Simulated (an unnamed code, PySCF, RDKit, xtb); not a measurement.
# BCNF+: from the formula to a structure

Given the formula BCNF+ (charge +1) and nothing else, which arrangement of the atoms is the most stable in the gas at 298.15 K, and what are its properties?

The funnel: GFN2-xTB relaxations, single points with a density functional, relaxations at B3LYP/6-31G*, harmonic vibrations, and a last energy at a higher level. All values are calculated.

7 further runs of the same task are left out: 7 set aside as unsound or not needed.

**1. Possible bonding patterns**

A program enumerates the bonding patterns with one Lewis structure each (two rings at most, one unusual centre or charged pair), with their diastereomers. O–O, O–halogen and N–halogen bonds and N–N–N chains are not drawn. That gives 4 candidates.

```tsv
label	SMILES	spin
c345	[C-]#[N+][B+]F	singlet
c426	[B+]=[N+]=[C-]F	singlet
c510	N#C[B+]F	singlet
c956	FC1=[N+]=B1	singlet
```

Candidates are built by distance geometry, with a force field where one applies, in up to four conformers (letters a to d). 2 starts with atoms placed at random are added, to find patterns that the rules miss.

**2. First filter: tight binding**

All 6 starts are relaxed the same way. One of them, c345a (enumerated, embedded by distance geometry and UFF), in full:

File start.xyz:

```xyz
4
c345a
C     -0.634471     0.608644    -1.758979
B     -0.211350    -0.677585     0.588647
F     -0.242190     0.024126     1.767407
N     -0.431949     0.042526    -0.779506
```

The run is started by

```sh
$ xtb start.xyz --gfn 2 --opt --chrg 1
```

The log of the run, cut to the lines that bear on the results:

```text
* xtb version 6.7.1
[...]
          :  # basis functions                  16          :
[...]
          :  # electrons                        18          :
[...]
          :  Hamiltonian                  GFN2-xTB          :
[...]
          :  net charge                          1          :
          :  unpaired electrons                  0          :
[...]
   *** convergence criteria satisfied after 17 iterations ***
[...]
   *** GEOMETRY OPTIMIZATION CONVERGED AFTER 15 ITERATIONS ***
[...]
   *** convergence criteria satisfied after 3 iterations ***
[...]
         ::                     SUMMARY                     ::
         :::::::::::::::::::::::::::::::::::::::::::::::::::::
         :: total energy             -10.440187625489 Eh    ::
         :: gradient norm              0.000605253653 Eh/a0 ::
         :: HOMO-LUMO gap              3.153127776367 eV    ::
         ::.................................................::
         :: SCC energy               -10.590424575868 Eh    ::
         :: -> isotropic ES            0.192057899097 Eh    ::
         :: -> anisotropic ES         -0.006541868397 Eh    ::
         :: -> anisotropic XC          0.012392288205 Eh    ::
         :: -> dispersion             -0.001192057543 Eh    ::
         :: repulsion energy           0.150236950380 Eh    ::
         :: add. restraining           0.000000000000 Eh    ::
         :: total charge               1.000000000000 e     ::
         :::::::::::::::::::::::::::::::::::::::::::::::::::::
[...]
         9        2.0000           -0.7589833             -20.6530 (HOMO)
        10                         -0.6431079             -17.4999 (LUMO)
[...]
     #   Z          covCN         q      C6AA      α(0)
     1   6 C        0.915     0.140    31.573     9.406
     2   5 B        1.568     0.582    30.175    11.576
     3   9 F        0.722     0.118     8.425     3.428
     4   7 N        1.751     0.160    19.109     6.471
[...]
     #   Z sym  total        # sym  WBO       # sym  WBO       # sym  WBO
 ---------------------------------------------------------------------------
     1   6 C    2.539 --     4 N    2.295     2 B    0.162
     2   5 B    3.231 --     3 F    1.639     4 N    1.430     1 C    0.162
     3   9 F    1.774 --     2 B    1.639
     4   7 N    3.779 --     1 C    2.295     2 B    1.430
 ---------------------------------------------------------------------------
[...]
molecular dipole:
                 x           y           z       tot (Debye)
 q only:       -0.667      -0.091       0.348
   full:       -0.603      -0.204       0.892       2.784
molecular quadrupole (traceless):
[...]
          | TOTAL ENERGY              -10.440187625489 Eh   |
          | GRADIENT NORM               0.000605253653 Eh/α |
          | HOMO-LUMO GAP               3.153127776367 eV   |
           -------------------------------------------------
[...]
```

**3. Distinct minima at GFN2-xTB**

6 of the 6 relaxations converged; 3 ended on a minimum already found. 3 distinct structures remain:

```tsv
label	start	SMILES after	spin	energy (kcal/mol)
c601	random and drawn	N#C[B+]F	singlet	0.0
c345a	drawn and random	[C-]#[N+][B+]F	singlet	2.7
c426a	drawn	[B+]=[N+]=[C-]F	singlet	61.9
```

**4. Second filter: single points**

A choice of the minima (the low ones first, few conformers of a pattern, up to a cap) and the lowest that fell apart get a single point at r2SCAN-D4/def2-SVP on the tight-binding geometry, and one at HF/STO-3G for comparison. The lowest singlets are also tried as triplets at the same geometry (label ending in t). The first, c601:

File input.yaml:

```yaml
crystal:
  periodic: [false, false, false]
  atoms:
    - {symbol: C, position_ang: [0.112581, -0.371394, -0.782079]}
    - {symbol: B, position_ang: [-0.733410, 0.622568, -0.100668]}
    - {symbol: F, position_ang: [-1.434698, 1.440988, 0.455816]}
    - {symbol: "N", position_ang: [0.770807, -1.150292, -1.315619]}
basis:
  gaussian:
    orbitals: def2-SVP
total_charge: 1
hamiltonian:
  xc: {name: r2SCAN}
  dispersion: d4
scf:
  lower_state_search: off
```

The run is started by

```sh
$ dft run input.yaml --threads 1 --pin off --max-ram 2610MiB --events-out events.jsonl --progress --plain --runs-dir runs
```

The log of the run, cut to the lines that bear on the results:

```text
Warning: RAYON_NUM_THREADS=1 ignored (pool sized by the plan → 1); use --threads N
Functional definition: r2SCAN
  name "r2SCAN"
[...]
632 factors; their error is unknown
[...]
mean field -5902.34369183 eV, -216.9071299224 hartree, gradient 1.2e-6 eV, S^2 0.000000; 0 other end points of the search recorded, 0 dependent functions left out
reference -5902.34369784 eV, -216.9071301436 hartree; 13, 13 occupied and 43, 43 virtual orbitals, 632 factors
Total energy: -5902.35427205 eV, -216.9075187386 hartree
Checks for a lower state left out: stability, starts, cluster_reference, orbital_swaps, neighbouring_geometries, increment
```

Run time: 2 s. Hardware: 1 thread of Intel Xeon at 2.50GHz (Skylake/Cascade Lake), shared host.

Relative energies in kcal/mol, each column from its lowest structure that stays in one piece:

```tsv
label	SMILES	spin	GFN2-xTB	HF/STO-3G	r2SCAN-D4/def2-SVP
c345a	[C-]#[N+][B+]F	singlet	2.7	0.0	0.0
c601	N#C[B+]F	singlet	0.0	12.1	5.8
c345at	[C-]#[N+][B+]F	triplet	–	–	72.7
c426at	[B+]=[N+]=[C-]F	triplet	–	–	98.9
c426a	[B+]=[N+]=[C-]F	singlet	61.9	127.4	101.5
c601t	N#C[B+]F	triplet	–	–	111.9
```

**5. Third filter: density-functional geometries**

3 candidates are relaxed at B3LYP/6-31G* (chosen among the lowest in one piece, with other spins of them). The first, c345a:

File input.yaml:

```yaml
crystal:
  periodic: [false, false, false]
  atoms:
    - {symbol: C, position_ang: [-0.588851, 0.368884, -1.854765]}
    - {symbol: B, position_ang: [-0.305073, -0.132545, 0.594728]}
    - {symbol: F, position_ang: [-0.169340, -0.370508, 1.780527]}
    - {symbol: "N", position_ang: [-0.456695, 0.131881, -0.702920]}
basis:
  gaussian:
    orbitals: 6-31G_st_-spherical.json
total_charge: 1
magnetization:
  spin_polarized: false
hamiltonian:
  xc: {name: B3LYP}
scf:
  lower_state_search: "off"
relax:
  f_tol: 0.003
```

The basis set 6-31G* is read from a file made from the Basis Set Exchange's data (not shown).

The run is started by

```sh
$ dft run input.yaml --threads 1 --pin off --max-ram 2610MiB --events-out events.jsonl --progress --plain --runs-dir runs
```

The log of the run, cut to the lines that bear on the results:

```text
Warning: RAYON_NUM_THREADS=1 ignored (pool sized by the plan → 1); use --threads N
[...]
Functional definition: B3LYP
  name "B3LYP"
[...]
609 factors; integrals over basis functions are off by at most 3.4e-4 eV
[...]
mean field -5910.30775892 eV, -217.1998039900 hartree, gradient 1.8e-6 eV, S^2 0.000000; 0 other end points of the search recorded, 0 dependent functions left out
[...]
reference -5910.30788595 eV, -217.1998086582 hartree; 13, 13 occupied and 43, 43 virtual orbitals, 609 factors
relax step   1: F+E_penalty+E_count = -5910.30775892 eV  Δ(F+E_penalty+E_count) = +0.000e0 eV  max|allowed force component| = 3.590e0 eV/Å  Δτ_max = 0.0000 Å  (13 SCF iters, accepted)
[...]
relax step   4: F+E_penalty+E_count = -5910.37841180 eV  Δ(F+E_penalty+E_count) = -1.005e-5 eV  max|allowed force component| = 6.201e-3 eV/Å  Δτ_max = 0.0002 Å  (13 SCF iters, accepted)
[...]
relax step   5: F+E_penalty+E_count = -5910.37841971 eV  Δ(F+E_penalty+E_count) = -7.908e-6 eV  max|allowed force component| = 2.200e-4 eV/Å  Δτ_max = 0.0011 Å  (13 SCF iters, accepted)
Total energy: -5910.37854737 eV, -217.2024054175 hartree
Atom 0 at    -0.591928     0.372724    -1.879920 Å, force    -0.000062    -0.000152    -0.000189 eV/Å
Atom 1 at    -0.306195    -0.130612     0.593188 Å, force     0.000115     0.000220     0.000203 eV/Å
Atom 2 at    -0.166809    -0.375709     1.798965 Å, force    -0.000077    -0.000206    -0.000092 eV/Å
Atom 3 at    -0.455027     0.131310    -0.694662 Å, force     0.000024     0.000138     0.000078 eV/Å
Dipole moment:     0.013479    -0.023854     0.116847 e Å
Checks for a lower state left out: stability, starts, cluster_reference, orbital_swaps, neighbouring_geometries, increment
```

Run time: 13 s. Hardware: 1 thread of Intel Xeon at 2.50GHz (Skylake/Cascade Lake), shared host.

Energy change by step (eV): 0.0000, -0.0680, -0.0706, -0.0707, -0.0707.

After the run. Bond lengths: B2–F3 1.238 Å, C1–N4 1.217 Å, B2–N4 1.323 Å. Angles: F3–B2–N4 180.0°, C1–N4–B2 180.0°.

**6. The relaxed candidates**

```tsv
label	spin	r2SCAN-D4/def2-SVP (kcal/mol)	B3LYP/6-31G*, relaxed (kcal/mol)	time
c345a	singlet	0.0	0.0	13 s
c601	singlet	5.8	7.1	13 s
c345at	triplet	72.7	85.2	2.6 min
```

c345a: Bond lengths: B2–F3 1.238 Å, C1–N4 1.217 Å, B2–N4 1.323 Å. Angles: F3–B2–N4 180.0°, C1–N4–B2 180.0°.

c601: Bond lengths: C1–B2 1.449 Å, B2–F3 1.231 Å, C1–N4 1.170 Å. Angles: C1–B2–F3 180.0°, B2–C1–N4 180.0°.

c345at: Bond lengths: B2–F3 1.255 Å, C1–N4 1.219 Å, B2–N4 1.312 Å. Angles: F3–B2–N4 179.8°, C1–N4–B2 179.9°.

**7. Harmonic analysis of the finalists**

The lowest few in one piece go on as finalists. Harmonic vibrations at B3LYP/6-31G* test each finalist and give the zero-point energy and the thermal terms. The first, c345a:

File input.yaml:

```yaml
crystal:
  periodic: [false, false, false]
  atoms:
    - {symbol: C, position_ang: [0.000000, 0.000000, -1.883871]}
    - {symbol: B, position_ang: [0.000000, 0.000000, 0.656061]}
    - {symbol: F, position_ang: [0.000000, 0.000000, 1.894366]}
    - {symbol: "N", position_ang: [0.000000, 0.000000, -0.666555]}
basis:
  gaussian: {orbitals: 6-31G_st_-spherical.json}
scf: {lower_state_search: "off"}
hamiltonian: {xc: {name: B3LYP}}
phonons: {}
total_charge: 1
```

The basis set 6-31G* is read from a file made from the Basis Set Exchange's data (not shown).

The run is started by

```sh
$ dft run input.yaml --threads 1 --pin off --max-ram 2610MiB --events-out events.jsonl --progress --plain --runs-dir runs
```

The log of the run, cut to the lines that bear on the results:

```text
Warning: RAYON_NUM_THREADS=1 ignored (pool sized by the plan → 1); use --threads N
[... 2 set-up lines as earlier in the session ...]
[...]
611 factors; integrals over basis functions are off by at most 2.4e-4 eV
[...]
mean field -5910.37842042 eV, -217.2024007521 hartree, gradient 1.7e-6 eV, S^2 0.000000; 0 other end points of the search recorded, 0 dependent functions left out
[...]
reference -5910.37854809 eV, -217.2024054439 hartree; 13, 13 occupied and 43, 43 virtual orbitals, 611 factors
[...]
611 factors; integrals over basis functions are off by at most 2.4e-4 eV
mean field -5910.37841881 eV, -217.2024006928 hartree, gradient 1.3e-6 eV, S^2 0.000000; 0 other end points of the search recorded, 0 dependent functions left out
[...]
reference -5910.37854648 eV, -217.2024053845 hartree; 13, 13 occupied and 43, 43 virtual orbitals, 611 factors
[...]
611 factors; integrals over basis functions are off by at most 2.4e-4 eV
[...]
611 factors; integrals over basis functions are off by at most 2.4e-4 eV
mean field -5910.37797932 eV, -217.2023845418 hartree, gradient 1.5e-6 eV, S^2 0.000000; 0 other end points of the search recorded, 0 dependent functions left out
[...]
reference -5910.37810703 eV, -217.2023892351 hartree; 13, 13 occupied and 43, 43 virtual orbitals, 611 factors
Total energy: -5910.37854809 eV, -217.2024054439 hartree
Atom 0 at     0.000000     0.000000    -1.883871 Å, force     0.000000     0.000000    -0.000130 eV/Å
Atom 1 at     0.000000     0.000000     0.656061 Å, force     0.000000     0.000000     0.000118 eV/Å
Atom 2 at     0.000000     0.000000     1.894366 Å, force    -0.000000     0.000000    -0.000043 eV/Å
Atom 3 at     0.000000     0.000000    -0.666555 Å, force    -0.000000    -0.000000     0.000056 eV/Å
Dipole moment:    -0.000000     0.000000     0.120017 e Å
Vibrations: 173.21 173.21 473.36 473.36 855.50 1822.83 2179.14 cm⁻¹, zero-point energy 0.381289 eV
Checks for a lower state left out: stability, starts, cluster_reference, orbital_swaps, neighbouring_geometries, increment
```

Run time: 54 s. Hardware: 1 thread of Intel Xeon at 2.50GHz (Skylake/Cascade Lake), shared host.

**8. c345at is a saddle point: moving off it**

The lowest mode of c345at is imaginary, 36i cm⁻¹. The structure is pushed 0.25 Å along it and relaxed again.

File input.yaml:

```yaml
crystal:
  periodic: [false, false, false]
  atoms:
    - {symbol: C, position_ang: [-0.044305, 0.007822, -1.878430]}
    - {symbol: B, position_ang: [-0.251025, 0.002338, 0.649773]}
    - {symbol: F, position_ang: [0.065064, -0.002780, 1.904128]}
    - {symbol: "N", position_ang: [0.144681, 0.002246, -0.662758]}
basis:
  gaussian: {orbitals: 6-31G_st_-spherical.json}
relax: {f_tol: 0.003}
magnetization: {spin_polarized: true, initial_magnetization: 2}
hamiltonian: {xc: {name: B3LYP}}
total_charge: 1
```

The basis set 6-31G* is read from a file made from the Basis Set Exchange's data (not shown).

The run is started by

```sh
$ dft run input.yaml --threads 1 --pin off --max-ram 2610MiB --events-out events.jsonl --progress --plain --runs-dir runs
```

The log of the run, cut to the lines that bear on the results:

```text
Warning: RAYON_NUM_THREADS=1 ignored (pool sized by the plan → 1); use --threads N
[...]
[... 2 set-up lines as earlier in the session ...]
[...]
611 factors; integrals over basis functions are off by at most 3.4e-4 eV
[...]
mean field -5906.61651576 eV, -217.0641533056 hartree, gradient 1.5e-5 eV, S^2 2.037278; 2 other end points of the search recorded, 0 dependent functions left out
[...]
reference -5906.61665824 eV, -217.0641585418 hartree; 14, 12 occupied and 42, 44 virtual orbitals, 611 factors
relax step   1: F+E_penalty+E_count = -5906.61651576 eV  Δ(F+E_penalty+E_count) = +0.000e0 eV  max|allowed force component| = 2.097e0 eV/Å  Δτ_max = 0.0000 Å  (48 SCF iters, accepted)
[...]
relax step   4: F+E_penalty+E_count = -5906.69255575 eV  Δ(F+E_penalty+E_count) = -2.890e-3 eV  max|allowed force component| = 1.500e-1 eV/Å  Δτ_max = 0.0082 Å  (39 SCF iters, accepted)
[...]
relax step  15: F+E_penalty+E_count = -5906.71052425 eV  Δ(F+E_penalty+E_count) = -7.705e-6 eV  max|allowed force component| = 1.681e-3 eV/Å  Δτ_max = 0.0008 Å  (27 SCF iters, accepted)
611 factors; integrals over basis functions are off by at most 3.4e-4 eV
[...]
mean field -5906.71052425 eV, -217.0676080539 hartree, gradient 6.5e-5 eV, S^2 2.037989; 3 other end points of the search recorded, 0 dependent functions left out
[...]
reference -5906.71066201 eV, -217.0676131167 hartree; 14, 12 occupied and 42, 44 virtual orbitals, 611 factors
Total energy: -5906.71066201 eV, -217.0676131167 hartree
Atom 0 at     0.037264     0.006672    -1.836669 Å, force     0.000275    -0.000059     0.001395 eV/Å
Atom 1 at    -0.389485     0.003385     0.686931 Å, force    -0.000061     0.000005    -0.000510 eV/Å
Atom 2 at     0.169028    -0.003607     1.821149 Å, force     0.000253    -0.000031     0.000797 eV/Å
Atom 3 at     0.097608     0.003175    -0.658699 Å, force    -0.000468     0.000084    -0.001681 eV/Å
Dipole moment:    -0.156429     0.003233    -0.814077 e Å
```

Run time: 73 s. Hardware: 1 thread of Intel Xeon at 2.50GHz (Skylake/Cascade Lake), shared host.

The energy changes by -0.61 kcal/mol.

**9. Zero-point energy and free-energy terms**

At 298.15 K and 1 atm, ideal gas, rigid rotor and harmonic oscillator:

```tsv
label	SMILES	spin	point group	lowest mode (cm⁻¹)	zero-point (kcal/mol)	G − E (kcal/mol)
c345a	[C-]#[N+][B+]F	singlet	C∞v	173	8.8	-6.2
c601	N#C[B+]F	singlet	C∞v	193	9.0	-6.0
c345at	[C-]#[N+][B+]F	triplet	Cs	187	7.3	-9.5
```

**10. The final energy**

Single points at CCSD(T)/def2-TZVPP on the refined geometries decide the order.

c345a, CCSD(T)/def2-TZVPP:

File input.yaml:

```yaml
basis:
  gaussian: {orbitals: def2-TZVPP}
crystal:
  periodic: [false, false, false]
  atoms:
    - {symbol: C, position_ang: [0.000000, 0.000000, -1.883871]}
    - {symbol: B, position_ang: [0.000000, 0.000000, 0.656061]}
    - {symbol: F, position_ang: [0.000000, 0.000000, 1.894366]}
    - {symbol: N, position_ang: [0.000000, 0.000000, -0.666555]}
total_charge: 1
correlation: {method: ccsd_t, frozen_orbitals: {B: 1, F: 1, C: 1, "N": 1}}
```

The run is started by

```sh
$ dft run input.yaml --threads 1 --pin off --max-ram 2610MiB --events-out events.jsonl --progress --plain --runs-dir runs
```

The log of the run, cut to the lines that bear on the results:

```text
Warning: RAYON_NUM_THREADS=1 ignored (pool sized by the plan → 1); use --threads N
Functional definition: HF
  name "HF"
[...]
806 factors; integrals over basis functions are off by at most 1.5e-3 eV
[...]
mean field -5884.10550925 eV, -216.2368890751 hartree, gradient 2.5e-6 eV, S^2 0.000000; 0 other end points of the search recorded, 0 dependent functions left out
4 core orbitals not correlated: weight in the atoms' cores, before any rotation towards them, 1.000 or more for the frozen orbitals, at most 0.000 for the correlated occupied ones
reference -5884.10550925 eV, -216.2368890751 hartree; 9, 9 occupied and 111, 111 virtual orbitals, 806 factors
second order -16.63113121 eV of doubles, -0.00000000 eV of singles
cycle   1  -16.38120578 eV  change    2.5e-1 eV  update   1.1e-1
[...]
cycle  10  -16.96038521 eV  change   -2.1e-5 eV  update   1.2e-5
perturbative correction -0.77271217 eV, -0.0283966485 hartree
Total energy: -5901.83860663 eV, -216.8885683838 hartree
```

It took 15 s on 1 thread of Intel Xeon at 2.50GHz (Skylake/Cascade Lake), shared host.

**11. c601 at CCSD(T)/def2-TZVPP**

File input.yaml:

```yaml
crystal:
  periodic: [false, false, false]
  atoms:
    - {symbol: C, position_ang: [0.000000, 0.000000, -0.739535]}
    - {symbol: B, position_ang: [0.000000, 0.000000, 0.709206]}
    - {symbol: F, position_ang: [0.000000, 0.000000, 1.939953]}
    - {symbol: "N", position_ang: [0.000000, 0.000000, -1.909624]}
basis:
  gaussian:
    orbitals: def2-TZVPP
correlation:
  method: ccsd_t
  frozen_orbitals: {B: 1, F: 1, C: 1, "N": 1}
total_charge: 1
```

The run is started by

```sh
$ dft run input.yaml --threads 1 --pin off --max-ram 2610MiB --events-out events.jsonl --progress --plain --runs-dir runs
```

The log of the run, cut to the lines that bear on the results:

```text
Warning: RAYON_NUM_THREADS=1 ignored (pool sized by the plan → 1); use --threads N
[... 2 set-up lines as earlier in the session ...]
[...]
802 factors; integrals over basis functions are off by at most 1.5e-3 eV
[...]
mean field -5883.17605562 eV, -216.2027322840 hartree, gradient 3.1e-6 eV, S^2 0.000000; 0 other end points of the search recorded, 0 dependent functions left out; unrestricted orbitals would lower it
4 core orbitals not correlated: weight in the atoms' cores, before any rotation towards them, 1.000 or more for the frozen orbitals, at most 0.000 for the correlated occupied ones
reference -5883.17605562 eV, -216.2027322840 hartree; 9, 9 occupied and 111, 111 virtual orbitals, 802 factors
second order -17.67779273 eV of doubles, -0.00000000 eV of singles
cycle   1  -16.90774090 eV  change    7.7e-1 eV  update   1.2e-1
[...]
cycle  10  -17.61608148 eV  change   -8.6e-6 eV  update   9.7e-6
perturbative correction -0.86591441 eV, -0.0318217677 hartree
Total energy: -5901.65805151 eV, -216.8819331057 hartree
```

It took 13 s on 1 thread of Intel Xeon at 2.50GHz (Skylake/Cascade Lake), shared host.

The reference is strongly spin-contaminated for c345at (⟨S²⟩ 2.37), so the correlated energies there are unreliable.

For c601 the log finds that unrestricted Hartree-Fock orbitals lie lower, a sign to watch the closed-shell reference there.

**12. Free energies and the winner**

Energies in kcal/mol from c345a; G adds the thermal terms to the CCSD(T)/def2-TZVPP energy. The columns left of the relaxed level are at the tight-binding geometries.

```tsv
label	SMILES	spin	r2SCAN-D4/def2-SVP	B3LYP/6-31G*	HF/def2-TZVPP	MP2/def2-TZVPP	CCSD(T)/def2-TZVPP	G	share at equilibrium	T1
c345a	[C-]#[N+][B+]F	singlet	0.0	0.0	0.0	0.0	0.0	0.0	99.9 %	0.018
c601	N#C[B+]F	singlet	5.8	7.1	21.4	-2.7	4.2	4.4	0.1 %	0.017
c345at	[C-]#[N+][B+]F	triplet	72.7	84.6	68.2	97.3	86.8	83.5	< 0.1 %	0.044
```

Lowest found: c345a, `[C-]#[N+][B+]F`, a singlet of point group C∞v. Bond lengths: B2–F3 1.238 Å, C1–N4 1.217 Å, B2–N4 1.323 Å. Angles: F3–B2–N4 180.0°, C1–N4–B2 180.0°.

```xyz
4

C     0.0000    0.0000   -1.8839
B     0.0000    0.0000    0.6561
F     0.0000    0.0000    1.8944
N     0.0000    0.0000   -0.6666
```

(Part 1 of 2 ends here.)
